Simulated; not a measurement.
# Sn3W: one candidate structure, part 2 of 2

Aim: relax Sn3W from this start, TiAl3 (D0_22) type (I4/mmm, No. 139), and see where it ends.

DFT PBE, scalar-relativistic, plane waves, PAW. The steps go on from the part before.

**4. Changing settings: hubbard.sites [{species: W, l: d, u_eff: 4.0}], hubbard.double_counting fll**

input.yaml

```yaml
crystal:
  lattice:
    - [-2.2300930118, 2.2300930118, 4.4406572866]
    - [2.2300930118, -2.2300930118, 4.4406572866]
    - [2.2300930118, 2.2300930118, -4.4406572866]
  atoms:
    - { symbol: Sn, position: [0.5, 0.5, 0.0] }
    - { symbol: Sn, position: [0.25, 0.75, 0.5] }
    - { symbol: Sn, position: [0.75, 0.25, 0.5] }
    - { symbol: W, position: [0.0, 0.0, 0.0] }
basis:
  ecutwfc: 420
kpoints:
  mp_grid: { grid: [16, 16, 16] }
hamiltonian:
  xc: pbe
  hubbard: { sites: [{ species: W, l: d, u_eff: 4.0 }], double_counting: fll }
scf:
  occupations: { method: gaussian, width: 0.1 }
output:
  forces: true
  eigenvalues: true
  stress: true
```

Launch:

```sh
> dft run input.yaml --threads 1 --pin off --max-ram 2560MiB --backend cpu --events-out ev --progress --plain --runs-dir out
```

Output, shortened:

```text
Warning: RAYON_NUM_THREADS=1 ignored (pool sized by the plan → 1); use --threads N
Sn: projections on atomic orbitals take those of the free atom [Kr] 4d10 5s2 5p2, of charge +0.00 (hamiltonian.pseudopotentials.projection_atoms); the dataset's partial waves leave at most 5.0e-6 of an orbital's norm unspanned inside its sphere
W: projections on atomic orbitals take those of the free atom [Kr 4d10 4f14] 5s2 5p6 5d4 6s2, of charge +0.00 (hamiltonian.pseudopotentials.projection_atoms); the dataset's partial waves leave at most 6.5e-5 of an orbital's norm unspanned inside its sphere
[...]
Pseudopotentials: kind: paw
Pseudopotential: Sn, paw, valence charge 14, recommended cutoff 420 eV (normal), Sn.paw
Pseudopotential: W, paw, valence charge 14, recommended cutoff 420 eV (normal), W.paw
Functional definition: PBE
[...]
Crystal: 4 atoms, lattice volume = 88.339 Å³
[...]
SCF iter   1: F=—  HF=-28449.918360 eV  |F-HF|=—  |Δ(HF+E_count)|=         —  Δρ=5.47e-2  dr2=6.12e0  ethr=3.10e-3  ⟨swp⟩=6.7  Hψ=49470  notcnv=0
[...]
SCF iter  17: F=-28449.602313 eV  HF=-28449.602313 eV  |F-HF|=2.21e-8  |Δ(HF+E_count)|=   1.37e-6  Δρ=7.77e-6  dr2=6.49e-8  ethr=1.79e-10  ⟨swp⟩=9.2  Hψ=63031  notcnv=0
[...]
SCF converged after 17 iterations
Free energy (F): -28449.602313 eV
[...]
E sigma→0 (E₀):  -28449.596188 eV
Entropy (-TS):   -0.012249 eV (-3.062 meV/atom)
Fermi energy:    14.462311 eV
[...]
--- Forces (eV/Å), atoms counted from 1 ---
  atom   1  Sn    -0.00000000     0.00000000    -0.00000000
  atom   2  Sn     0.00000000    -0.00000000     0.00000000
  atom   3  Sn    -0.00000000     0.00000000     0.00000000
  atom   4  W     -0.00000000     0.00000000     0.00000000
[...]
--- Stress (GPa, compression-positive) ---
        1.710902       0.000000       0.000000
        0.000000       1.710902       0.000000
        0.000000       0.000000       0.451514
  P = ⅓ Tr σ = 1.2911 GPa (12.911 kbar)
--- Band table (eV; the first three rows and the last of 349) ---
[...]
Occupation matrices written to <dir>
```

It took 74 s on 1 thread of INTEL XEON PLATINUM 8581C at 2.10GHz (Emerald Rapids), shared host; peak memory 1.7 GiB.

```
    run     ending                                        energy change  pressure (GPa)  gap (eV)  force (eV/Å)  cycles     time
 step 3  converged                                                    0             0.0      0.00          0.00       -  4.7 min
variant  converged  +1.16 eV/atom (U changed: no physical gain or loss)             1.3      0.00          0.00      17     74 s
```

Changing the Hubbard U moves the energy by +1.16 eV/atom, and the pressure goes from 0.0 to 1.3 GPa. The U term adds an energy of its own, so the shift says nothing about which run is better.

**5. Results**

What follows sums up all 2 parts. Changes of volume or cell count from the first structure of part 1.

Formation energies count from the elements, computed with the same settings in runs not shown here.

```
                          quantity                                                                      value
               cell (conventional)  a = 4.460 Å, b = 4.460 Å, c = 8.881 Å, α = 90.00°, β = 90.00°, γ = 90.00°
                       space group                                                           I4/mmm (No. 139)
                            volume                                                              22.08 Å³/atom
                   gap on the mesh                                                               none (metal)
formation energy from the elements                                                             +0.812 eV/atom
```

What this shows: The space group stayed I4/mmm, and from the first guess the volume went from 23.39 to 22.08 Å³/atom. The formation energy of +0.81 eV/atom is positive, so the elements lie lower than this structure; another structure of the compound can lie lower. Spin-orbit coupling is left out for W.
